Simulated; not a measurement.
# HfWC2: from a guess to a relaxed structure

The task: take a trial cell of HfWC2 to zero force and stress.

Computed with an electronic-structure code (DFT PBE, scalar-relativistic, plane waves, PAW, unless a step's input says otherwise).

### Step 1. The structure to begin with

It takes space group I4/mmm (No. 139, tetragonal). The conventional cell has a = 4.066 Å, b = 4.066 Å, c = 9.271 Å, α = 90.00°, β = 90.00°, γ = 90.00°. Hf (site symmetry 4/mmm) has 4 W at 2.87 Å and 2 C at 3.00 Å as nearest neighbours. W (site symmetry 4/mmm) has 2 C at 1.64 Å as nearest neighbours. C (site symmetry 4mm) is surrounded by 1 W at 1.64 Å.

Coordinates:

```xyz
4
Lattice="-2.0329 2.0329 4.6355 2.0329 -2.0329 4.6355 2.0329 2.0329 -4.6355" Properties=species:S:1:pos:R:3 pbc="T T T"
Hf    0.0000    0.0000    0.0000
W     0.0000    0.0000    4.6355
C     0.0000    0.0000    6.2721
C     0.0000    0.0000    2.9989
```

Recipe of the guess: random cell by space group and Wyckoff sites (I4/mmm, No. 139). The dimensions are guesses.

### Step 2. A first look at the guess

Contents of input.yaml:

```yaml
crystal:
  lattice:
    - [-2.03287704, 2.03287704, 4.63550895]
    - [2.03287704, -2.03287704, 4.63550895]
    - [2.03287704, 2.03287704, -4.63550895]
  atoms:
    - { symbol: Hf, position: [0.0, 0.0, 0.0] }
    - { symbol: W, position: [0.5, 0.5, 0.0] }
    - { symbol: C, position: [0.67652502, 0.67652502, 0.0] }
    - { symbol: C, position: [0.32347498, 0.32347498, 0.0] }
basis:
  ecutwfc: 420
kpoints:
  mp_grid: { grid: [6, 6, 6] }
hamiltonian:
  xc: pbe
scf:
  occupations: { method: gaussian, width: 0.1 }
  lower_state_search: "off"
output:
  forces: true
  stress: true
  eigenvalues: true
```

The run is started by

```
$ dft run input.yaml --threads 1 --pin off --max-ram 2560MiB --backend cpu --events-out ev --progress --plain --runs-dir out
```

Standard output, shortened:

```text
[...]
SCF converged after 7 iterations
Free energy (F): -26595.781354 eV
[...]
E sigma→0 (E₀):  -26595.774199 eV
Entropy (-TS):   -0.014311 eV (-3.578 meV/atom)
Fermi energy:    10.560770 eV
[...]
--- Forces (eV/Å), atoms counted from 1 ---
  atom   1  Hf    -0.00000000     0.00000000    -0.00000000
  atom   2  W      0.00000000     0.00000000     0.00000000
  atom   3  C      0.00000000    -0.00000000    11.49647744
  atom   4  C      0.00000000    -0.00000000   -11.49647744
[...]
--- Stress (GPa, compression-positive) ---
       -5.131886       0.000000       0.000000
        0.000000      -5.131886      -0.000000
        0.000000       0.000000      63.446123
  P = ⅓ Tr σ = 17.7275 GPa (177.275 kbar)
--- Band table (eV; the first three rows and the last of 30) ---
[...]
```

Wall time 5 s (1 thread of Arm Neoverse V2, shared host); peak memory 0.41 GiB.

The probe gives pressure 17.7 GPa, largest force 11.50 eV/Å, gap on this mesh none (metal). A cheap, loose relaxation comes first.

### Step 3. A loose first relaxation

input.yaml, as its differences from that of step 2:

```diff
@@ -23 +23,6 @@
   eigenvalues: true
+relax:
+  adjacent_minimum: "off"
+  f_tol: 0.04
+  max_steps: 70
+  cell: { stress_tol: 0.4 }
```

The run is started by

```
$ dft run input.yaml --threads 1 --pin off --max-ram 2560MiB --backend cpu --events-out ev --progress --plain --runs-dir out
```

Standard output:

```text
Warning: RAYON_NUM_THREADS=1 ignored (pool sized by the plan → 1); use --threads N
Engine: dft, aarch64-unknown-linux-gnu
Pseudopotentials: kind: paw
Pseudopotential: Hf, paw, valence charge 26, recommended cutoff 420 eV (normal), Hf.paw
Pseudopotential: W, paw, valence charge 14, recommended cutoff 420 eV (normal), W.paw
Pseudopotential: C, paw, valence charge 4, recommended cutoff 420 eV (normal), C.paw
Functional definition: PBE
  parameter kappa = 0.804
  parameter beta = 0.06672455060314922
  exchange = pbe_x(kappa = kappa, mu = beta*pi^2/3)
  correlation = pbe_c(beta = beta)
Crystal: 4 atoms, lattice volume = 76.627 Å³
Basis set: ecut = 420 eV, 1491 PW (Γ), exchange–correlation on 80×80×80 points (8 copies of the dense FFT grid, shifted against one another)
Bands: 29, of which v1, the nominal top of the filled ones, is band 24 counted from 1 (23 counted from 0)
Symmetry: 16 space group operations
Space group: I4/mmm (ITA 139), of the structure as read, at distance tolerance 4.2e-5 Å
k-points: 30 of 216
Non-local potential: Hf, projectors of the file, l = 0: 3, l = 1: 2, l = 2: 2, l = 3: 3
Non-local potential: W, projectors of the file, l = 0: 3, l = 1: 2, l = 2: 2, l = 3: 1
Non-local potential: C, projectors of the file, l = 0: 2, l = 1: 2, l = 2: 1
PAW form: soft (Blöchl's): semilocal exchange-correlation on the pseudo side does not see the compensation charge
PAW one-centre angular grid: Hf, 590 points (default); XC on 64 Gauss nodes
PAW one-centre angular grid: W, 590 points (default); XC on 64 Gauss nodes
PAW one-centre angular grid: C, 110 points (default); XC on 64 Gauss nodes
Initial density: superposition of atomic densities (neutral atoms: chi_scale 0, normalization atom), corrected by the library's trained network
Initial wavefunctions: pseudopotential atomic-orbital guess
Functional: x = pbe(κ = 0.804, μ = 0.2195149727645171), c = pbe(β = 0.06672455060314922)
SCF iter   1: F=—  HF=-26595.896773 eV  |F-HF|=—  |Δ(HF+E_count)|=         —  Δρ=2.33e-2  dr2=6.89e-1  ethr=1.77e-3  ⟨swp⟩=5.0  Hψ=3455  notcnv=0
preconditioner: auto → LDOS  [metal: Δε(μ)=0.028 eV  Ē_g=9.621 eV  σ=0.100 eV  W_gap=0.16  n_scr=14 (ndim 8)  ℏωp=24.0 eV  f_vac=0.035  D(μ)=2.88/eV (n_scr^D=30)  β→1.0]
SCF iter   2: F=—  HF=-26595.790395 eV  |F-HF|=—  |Δ(HF+E_count)|=   1.06e-1  Δρ=7.66e-3  dr2=5.42e-2  ethr=1.43e-3  ⟨swp⟩=2.6  Hψ=1383  notcnv=0  defer=9
SCF iter   3: F=—  HF=-26595.782803 eV  |F-HF|=—  |Δ(HF+E_count)|=   7.59e-3  Δρ=1.70e-3  dr2=3.61e-3  ethr=1.13e-4  ⟨swp⟩=2.0  Hψ=1572  notcnv=0  defer=9
SCF iter   4: F=—  HF=-26595.781686 eV  |F-HF|=—  |Δ(HF+E_count)|=   1.12e-3  Δρ=6.10e-4  dr2=1.95e-4  ethr=7.52e-6  ⟨swp⟩=2.0  Hψ=1555  notcnv=0  defer=9
SCF iter   5: F=—  HF=-26595.781364 eV  |F-HF|=—  |Δ(HF+E_count)|=   3.22e-4  Δρ=1.74e-4  dr2=1.37e-5  ethr=4.05e-7  ⟨swp⟩=2.0  Hψ=1529  notcnv=0  defer=9
SCF iter   6: F=—  HF=-26595.781354 eV  |F-HF|=—  |Δ(HF+E_count)|=   1.04e-5  Δρ=4.10e-5  dr2=1.22e-6  ethr=2.85e-8  ⟨swp⟩=2.0  Hψ=1561  notcnv=0  defer=9
SCF iter   7: F=-26595.781354 eV  HF=-26595.781354 eV  |F-HF|=1.55e-8  |Δ(HF+E_count)|=   1.61e-7  Δρ=7.49e-6  dr2=3.01e-8  ethr=2.08e-10  ⟨swp⟩=5.2  Hψ=3892  notcnv=0
the search or the solves at the SCF's close seem to have found levels that the self-consistency loop had missed (the run counts 1). By its estimate they hold under 1e-12 electrons; where the run keeps them, the occupations were computed again with them
SCF 1 converged in 7 iterations: F = -26595.781354 eV  dr2 = 3.01e-8
relax step   1: F+E_penalty+E_count = -26595.78135418 eV  Δ(F+E_penalty+E_count) = +0.000e0 eV  max|allowed force component| = 1.150e1 eV/Å  Δτ_max = 0.0000 Å  P = +17.727 GPa  Ω = 76.627 Å³  (7 SCF iters, dr2 threshold 1.00e-7 eV, accepted)
Crystal: 4 atoms, lattice volume = 71.022 Å³
Basis set: ecut = 420 eV, 1371 PW (Γ), exchange–correlation on 80×80×80 points (8 copies of the dense FFT grid, shifted against one another)
Initial density: handed on by an earlier stage of this run
Initial wavefunctions: those handed on with the density
iter 1 solved again at ethr=3.04e-3 eV; its pass at ethr=3.10e-3 eV (dr2=1.46e0 eV) is discarded
SCF iter   1: F=—  HF=-26598.644846 eV  |F-HF|=—  |Δ(HF+E_count)|=         —  Δρ=3.22e-2  dr2=1.46e0  ethr=3.04e-3  ⟨swp⟩=1.0  Hψ=5275  notcnv=0
preconditioner: auto → Kerker (q_TF=auto, 2.556 Å⁻¹)  [metal: Δε(μ)=0.035 eV  Ē_g=9.577 eV  σ=0.100 eV  W_gap=0.19  n_scr=14 (ndim 8)  ℏωp=24.9 eV  f_vac=0.007  D(μ)=4.43/eV (n_scr^D=36)]
SCF iter   2: F=—  HF=-26598.413049 eV  |F-HF|=—  |Δ(HF+E_count)|=   2.32e-1  Δρ=1.31e-2  dr2=1.59e-1  ethr=3.04e-3  ⟨swp⟩=2.1  Hψ=1266  notcnv=0  defer=1
SCF iter   3: F=—  HF=-26598.382137 eV  |F-HF|=—  |Δ(HF+E_count)|=   3.09e-2  Δρ=5.47e-3  dr2=2.78e-2  ethr=3.31e-4  ⟨swp⟩=2.0  Hψ=1412  notcnv=0  defer=2
SCF iter   4: F=—  HF=-26598.374043 eV  |F-HF|=—  |Δ(HF+E_count)|=   8.09e-3  Δρ=2.87e-3  dr2=5.73e-3  ethr=5.80e-5  ⟨swp⟩=2.0  Hψ=1548  notcnv=0  defer=3
SCF iter   5: F=—  HF=-26598.373303 eV  |F-HF|=—  |Δ(HF+E_count)|=   7.40e-4  Δρ=8.81e-4  dr2=4.59e-4  ethr=1.19e-5  ⟨swp⟩=2.2  Hψ=1409  notcnv=0  defer=3
SCF iter   6: F=—  HF=-26598.373419 eV  |F-HF|=—  |Δ(HF+E_count)|=   1.16e-4  Δρ=2.23e-4  dr2=4.62e-5  ethr=9.55e-7  ⟨swp⟩=2.2  Hψ=1440  notcnv=0  defer=3
SCF iter   7: F=—  HF=-26598.373464 eV  |F-HF|=—  |Δ(HF+E_count)|=   4.56e-5  Δρ=6.87e-5  dr2=5.07e-6  ethr=9.62e-8  ⟨swp⟩=2.0  Hψ=1550  notcnv=0  defer=3
SCF iter   8: F=—  HF=-26598.373468 eV  |F-HF|=—  |Δ(HF+E_count)|=   3.38e-6  Δρ=2.21e-5  dr2=6.75e-7  ethr=1.06e-8  ⟨swp⟩=2.0  Hψ=1340  notcnv=0  defer=3
SCF iter   9: F=-26598.373468 eV  HF=-26598.373468 eV  |F-HF|=1.45e-8  |Δ(HF+E_count)|=   1.75e-7  Δρ=1.10e-5  dr2=1.19e-7  ethr=8.33e-10  ⟨swp⟩=6.3  Hψ=3743  notcnv=0
SCF 2 converged in 9 iterations: F = -26598.373468 eV  dr2 = 1.19e-7
relax step   2: F+E_penalty+E_count = -26598.37346779 eV  Δ(F+E_penalty+E_count) = -2.592e0 eV  max|allowed force component| = 6.449e0 eV/Å  Δτ_max = 0.1939 Å  P = +8.555 GPa  Ω = 71.022 Å³  energy of the carried Pulay correction = +5.623e-3 eV  (9 SCF iters, dr2 threshold 4.00e-7 eV, accepted)
Crystal: 4 atoms, lattice volume = 68.128 Å³
Basis set: ecut = 420 eV, 1355 PW (Γ), exchange–correlation on 80×80×80 points (8 copies of the dense FFT grid, shifted against one another)
iter 1 solved again at ethr=2.71e-3 eV; its pass at ethr=3.10e-3 eV (dr2=1.30e0 eV) is discarded
SCF iter   1: F=—  HF=-26600.171851 eV  |F-HF|=—  |Δ(HF+E_count)|=         —  Δρ=3.31e-2  dr2=1.30e0  ethr=2.71e-3  ⟨swp⟩=1.0  Hψ=5519  notcnv=0
preconditioner: auto → Kerker (q_TF=auto, 2.574 Å⁻¹)  [metal: Δε(μ)=0.050 eV  Ē_g=9.386 eV  σ=0.100 eV  W_gap=0.27  n_scr=14 (ndim 8)  ℏωp=25.4 eV  f_vac=0.003  D(μ)=1.99/eV (n_scr^D=14)]
SCF iter   2: F=—  HF=-26599.990894 eV  |F-HF|=—  |Δ(HF+E_count)|=   1.81e-1  Δρ=1.83e-2  dr2=3.85e-1  ethr=2.71e-3  ⟨swp⟩=1.8  Hψ=977  notcnv=0
SCF iter   3: F=—  HF=-26599.914040 eV  |F-HF|=—  |Δ(HF+E_count)|=   7.69e-2  Δρ=3.19e-3  dr2=7.77e-3  ethr=8.03e-4  ⟨swp⟩=2.4  Hψ=1451  notcnv=0
SCF iter   4: F=—  HF=-26599.906989 eV  |F-HF|=—  |Δ(HF+E_count)|=   7.05e-3  Δρ=2.32e-3  dr2=3.08e-3  ethr=1.62e-5  ⟨swp⟩=3.0  Hψ=1991  notcnv=0  defer=1
SCF iter   5: F=—  HF=-26599.905816 eV  |F-HF|=—  |Δ(HF+E_count)|=   1.17e-3  Δρ=8.79e-4  dr2=5.34e-4  ethr=6.41e-6  ⟨swp⟩=2.1  Hψ=1388  notcnv=0  defer=1
SCF iter   6: F=—  HF=-26599.905754 eV  |F-HF|=—  |Δ(HF+E_count)|=   6.20e-5  Δρ=2.24e-4  dr2=3.34e-5  ethr=1.11e-6  ⟨swp⟩=2.1  Hψ=1475  notcnv=0  defer=1
SCF iter   7: F=—  HF=-26599.905760 eV  |F-HF|=—  |Δ(HF+E_count)|=   6.20e-6  Δρ=4.41e-5  dr2=1.95e-6  ethr=6.96e-8  ⟨swp⟩=2.2  Hψ=1550  notcnv=0  defer=1
SCF iter   8: F=-26599.905761 eV  HF=-26599.905761 eV  |F-HF|=1.13e-7  |Δ(HF+E_count)|=   6.69e-7  Δρ=1.32e-5  dr2=1.56e-7  ethr=8.33e-10  ⟨swp⟩=9.0  Hψ=5016  notcnv=0
SCF 3 converged in 8 iterations: F = -26599.905761 eV  dr2 = 1.56e-7
relax step   3: F+E_penalty+E_count = -26599.90576103 eV  Δ(F+E_penalty+E_count) = -1.532e0 eV  max|allowed force component| = 3.157e0 eV/Å  Δτ_max = 0.1943 Å  P = +1.581 GPa  Ω = 68.128 Å³  energy of the carried Pulay correction = +8.696e-3 eV  (8 SCF iters, dr2 threshold 4.00e-7 eV, accepted)
[... 13 lines left out ...]
relax step   4: F+E_penalty+E_count = -26600.10731123 eV  Δ(F+E_penalty+E_count) = -2.016e-1 eV  max|allowed force component| = 1.049e0 eV/Å  Δτ_max = 0.1905 Å  P = +7.976 GPa  Ω = 63.621 Å³  energy of the carried Pulay correction = +1.374e-2 eV  (8 SCF iters, dr2 threshold 4.00e-7 eV, accepted)
[... 13 lines left out ...]
relax step   5: F+E_penalty+E_count = -26600.26039403 eV  Δ(F+E_penalty+E_count) = -1.531e-1 eV  max|allowed force component| = 7.006e-1 eV/Å  Δτ_max = 0.0330 Å  P = -3.952 GPa  Ω = 67.009 Å³  energy of the carried Pulay correction = +9.918e-3 eV  (8 SCF iters, dr2 threshold 4.00e-7 eV, accepted)
[... 12 lines left out ...]
relax step   6: F+E_penalty+E_count = -26600.30070056 eV  Δ(F+E_penalty+E_count) = -4.031e-2 eV  max|allowed force component| = 1.485e-1 eV/Å  Δτ_max = 0.0247 Å  P = +1.346 GPa  Ω = 65.016 Å³  energy of the carried Pulay correction = +1.214e-2 eV  (7 SCF iters, dr2 threshold 4.00e-7 eV, accepted)
[... 12 lines left out ...]
relax step   7: F+E_penalty+E_count = -26600.30396824 eV  Δ(F+E_penalty+E_count) = -3.268e-3 eV  max|allowed force component| = 1.231e-2 eV/Å  Δτ_max = 0.0049 Å  P = -0.043 GPa  Ω = 65.868 Å³  energy of the carried Pulay correction = +1.118e-2 eV  (7 SCF iters, dr2 threshold 4.00e-7 eV, accepted)
Basis set: ecut = 420 eV, 1323 PW (Γ), exchange–correlation on 72×72×72 points (8 copies of the dense FFT grid, shifted against one another)
Initial wavefunctions: pseudopotential atomic-orbital guess (no wavefunctions were taken with the density)
iter 1 solved again at ethr=6.94e-8 eV; its pass at ethr=3.10e-3 eV (dr2=3.33e-5 eV) is discarded
SCF iter   1: F=—  HF=-26600.297824 eV  |F-HF|=—  |Δ(HF+E_count)|=         —  Δρ=3.55e-4  dr2=1.46e-5  ethr=6.94e-8  ⟨swp⟩=3.1  Hψ=5533  notcnv=0
preconditioner: auto → Kerker (q_TF=auto, 2.588 Å⁻¹)  [metal: Δε(μ)=0.072 eV  Ē_g=9.036 eV  σ=0.100 eV  W_gap=0.39  n_scr=14 (ndim 8)  ℏωp=25.9 eV  f_vac=0.002  D(μ)=1.74/eV (n_scr^D=10)]
SCF iter   2: F=—  HF=-26600.297849 eV  |F-HF|=—  |Δ(HF+E_count)|=   2.50e-5  Δρ=1.97e-4  dr2=5.09e-6  ethr=3.05e-8  ⟨swp⟩=2.0  Hψ=1541  notcnv=0
SCF iter   3: F=—  HF=-26600.297848 eV  |F-HF|=—  |Δ(HF+E_count)|=   9.03e-7  Δρ=1.02e-4  dr2=1.04e-6  ethr=1.06e-8  ⟨swp⟩=2.2  Hψ=1456  notcnv=0
SCF iter   4: F=—  HF=-26600.297853 eV  |F-HF|=—  |Δ(HF+E_count)|=   4.88e-6  Δρ=9.05e-6  dr2=4.44e-8  ethr=2.16e-9  ⟨swp⟩=2.0  Hψ=1352  notcnv=0
SCF iter   5: F=—  HF=-26600.297853 eV  |F-HF|=—  |Δ(HF+E_count)|=   1.78e-8  Δρ=1.86e-6  dr2=1.29e-9  ethr=9.25e-11  ⟨swp⟩=2.0  Hψ=1555  notcnv=0
SCF iter   6: F=-26600.297853 eV  HF=-26600.297853 eV  |F-HF|=8.00e-11  |Δ(HF+E_count)|=   1.00e-9  Δρ=4.56e-7  dr2=1.26e-10  ethr=2.69e-12  ⟨swp⟩=4.0  Hψ=2991  notcnv=0
SCF 8 converged in 6 iterations: F = -26600.297853 eV  dr2 = 1.26e-10
relax step   8: F+E_penalty+E_count = -26600.29785318 eV  Δ(F+E_penalty+E_count) = +6.115e-3 eV  max|allowed force component| = 1.425e-2 eV/Å  Δτ_max = 0.0000 Å  P = -0.167 GPa  Ω = 65.868 Å³  stress off target by 1.93e-1 GPa  SCF on the basis re-selected at this cell (its energy is not comparable with the rows above)  (6 SCF iters)
basis re-selected at this cell: Δ(F+E_penalty+E_count) = +6.115e-3 eV, ΔP = -0.124 GPa vs the last step (what re-selecting the basis moved, of the pressure what is left beyond the Pulay correction that the steps carried, after the strain that the cell walked since its last selection, with what the two solves' SCF thresholds leave and, on support functions, any second-order correction that the steps lacked; it is no measure of the basis error at this ecutwfc). The dense FFT grid was sized anew with the basis: this SCF ran on 36×36×36 points, the steps before it on 40×40×40, so part of this shift can come from that change (see relax.cell in the input reference). This SCF's stress stands 1.93e-1 GPa from its target on what of the cell is left free (relax.cell.stress_tol is 4.00e-1 GPa) and its largest allowed force component is 1.42e-2 eV/Å (relax.f_tol is 4.00e-2 eV/Å): within both
SCF converged after 6 iterations
Free energy (F): -26600.297853 eV
Harris-Foulkes:  -26600.297853 eV  (|F-HF|=8.00e-11)
Internal energy: -26600.289140 eV  (E = F + TS)
E sigma→0 (E₀):  -26600.293497 eV
Entropy (-TS):   -0.008713 eV (-2.178 meV/atom)
Fermi energy:    12.622160 eV
--- Per-component energies (eV) ---
  E_band       = -290.291868
  E_kinetic    = 1031.785011
  E_local      = -7666.409343  (includes V_loc(G=0)·N_el)
  E_nonlocal   = -1184.363095
  E_hartree    = 3428.914289
  E_xc         = -656.360407
  E_vxc        = -614.911435  (∫ρ·V_xc dr)
  E_paw        = -15687.001069  (= ΣΔE_a)
  E_vpaw       = 1285.778540  (= ΣTr[D̂ρ^β])
  E_aug_tail   = -0.000059  (compensation charges beyond the density's cutoff)
  E_ewald      = -5866.854468
  E_smearing   = -0.008713  (= −TS)
  E_closure    = -0.000000  (closes the sum)
  Σ components = -26600.297853   (vs F -26600.297853, Δ=0.00e0)
--- Forces (eV/Å), atoms counted from 1 ---
  atom   1  Hf     0.00000000     0.00000000     0.00000000
  atom   2  W      0.00000000     0.00000000    -0.00000000
  atom   3  C      0.00000000    -0.00000000    -0.01424824
  atom   4  C     -0.00000000     0.00000000     0.01424824
  max |Σ_I F_I| component: 6.94e-18 eV/Å
--- Stress (GPa, compression-positive) ---
       -0.193294      -0.000000       0.000000
       -0.000000      -0.193294      -0.000000
        0.000000       0.000000      -0.114473
  P = ⅓ Tr σ = -0.1670 GPa (-1.670 kbar)
--- Band table (eV; the first three rows and the last of 30) ---
  k-point 0: bands = ["-60.4145", "-48.6847", "-24.8014", "-24.7809", "-24.7809", "-17.3787", "-17.3787", "-17.3303", "1.3209", "1.3209", "1.3254", "1.3291", "1.3382", "1.3589", "1.3736", "1.3736", "6.1449", "8.3057", "9.4595", "9.4595", "9.4896", "9.8248", "10.6777", "11.7596", "15.0987", "15.0987", "16.3856", "16.3856", "17.7071"]
  k-point 1: bands = ["-60.4143", "-48.6847", "-24.8005", "-24.7874", "-24.7713", "-17.4265", "-17.3847", "-17.3306", "1.3161", "1.3184", "1.3267", "1.3366", "1.3587", "1.3676", "1.3729", "1.6569", "5.6398", "8.7746", "9.0573", "9.5392", "10.3713", "10.5269", "11.2565", "11.9467", "14.0540", "15.1828", "15.3973", "16.3194", "16.3545"]
  k-point 2: bands = ["-60.4139", "-48.6841", "-24.8009", "-24.7991", "-24.7852", "-17.4373", "-17.3952", "-17.3298", "1.3143", "1.3164", "1.3295", "1.3349", "1.3591", "1.3664", "1.3719", "2.4105", "4.9772", "8.3866", "8.7791", "10.1826", "10.9312", "11.2018", "12.1483", "12.3908", "12.9272", "14.2038", "15.2016", "15.3769", "16.2623"]
  k-point 29: bands = ["-60.4145", "-48.6847", "-24.8038", "-24.7812", "-24.7812", "-17.3793", "-17.3793", "-17.3377", "1.3208", "1.3208", "1.3260", "1.3378", "1.3509", "1.3717", "1.3717", "3.0445", "3.9930", "7.2083", "9.2406", "9.6807", "10.7262", "11.4094", "11.4094", "11.9408", "11.9408", "13.8871", "14.6923", "14.6923", "18.7310"]
--- Relaxed structure (7 steps of the walk, 7 accepted, 1 SCFs on fresh bases) ---
  F+E_penalty+E_count = -26600.29785318 eV   max|allowed force component| = 1.425e-2 eV/Å   (the final SCF, on the basis selected at the relaxed cell)
  cell:  # Å, volume = 65.8675 Å³
    - [-1.9688675601408574, 1.9688675601408574, 4.247940886918614]
    - [1.9688675601408574, -1.9688675601408574, 4.247940886918614]
    - [1.9688675601408574, 1.9688675601408574, -4.247940886918614]
  atoms:
    - { symbol: Hf, position: [-9.355625750527456e-20, -9.355625750527471e-20, -1.5839197661322446e-34] }
    - { symbol: W, position: [0.5, 0.5, -2.085124746220105e-34] }
    - { symbol: C, position: [0.7332549033061152, 0.7332549033061152, 2.1445505037620675e-34] }
    - { symbol: C, position: [0.2667450966938851, 0.2667450966938851, 1.974873546172087e-34] }
```

Run time: 40 s. Hardware: 1 thread of Arm Neoverse V2, shared host; peak memory 0.42 GiB.

The steps of the relaxation:

| step | E - E(step 1) (eV/cell) | largest force component (eV/Å) | pressure (GPa) | volume (Å³) |
| --- | --- | --- | --- | --- |
| 1 | 0.0000 | 11.4965 | 17.73 | 76.63 |
| 2 | -2.5921 | 6.4486 | 8.55 | 71.02 |
| 3 | -4.1244 | 3.1568 | 1.58 | 68.13 |
| 4 | -4.3260 | 1.0494 | 7.98 | 63.62 |
| 5 | -4.4790 | 0.7006 | -3.95 | 67.01 |
| 6 | -4.5193 | 0.1485 | 1.35 | 65.02 |
| 7 | -4.5226 | 0.0123 | -0.04 | 65.87 |
| 8 | -4.5165 | 0.0142 | -0.17 | 65.87 |

Step 1 is the start. Step 8 repeats the geometry before it on a plane-wave basis chosen anew for that cell, so its energy need not be comparable with the rows above.

Lengths and angles in the start's conventional setting:

|  | before | after | change |
| --- | --- | --- | --- |
| a (Å) | 4.066 | 3.938 | -3.1 % |
| b (Å) | 4.066 | 3.938 | -3.1 % |
| c (Å) | 9.271 | 8.496 | -8.4 % |
| volume (Å³/atom) | 19.16 | 16.47 | -14.0 % |
| shortest distance (Å) | 1.637 | 1.982 | +21.1 % |
| space group (0.01 Å) | I4/mmm | I4/mmm | same |

Forces and stress were held to the start's 16 operations: a distortion of lower symmetry was not tested.

[end of part 1 of 2]
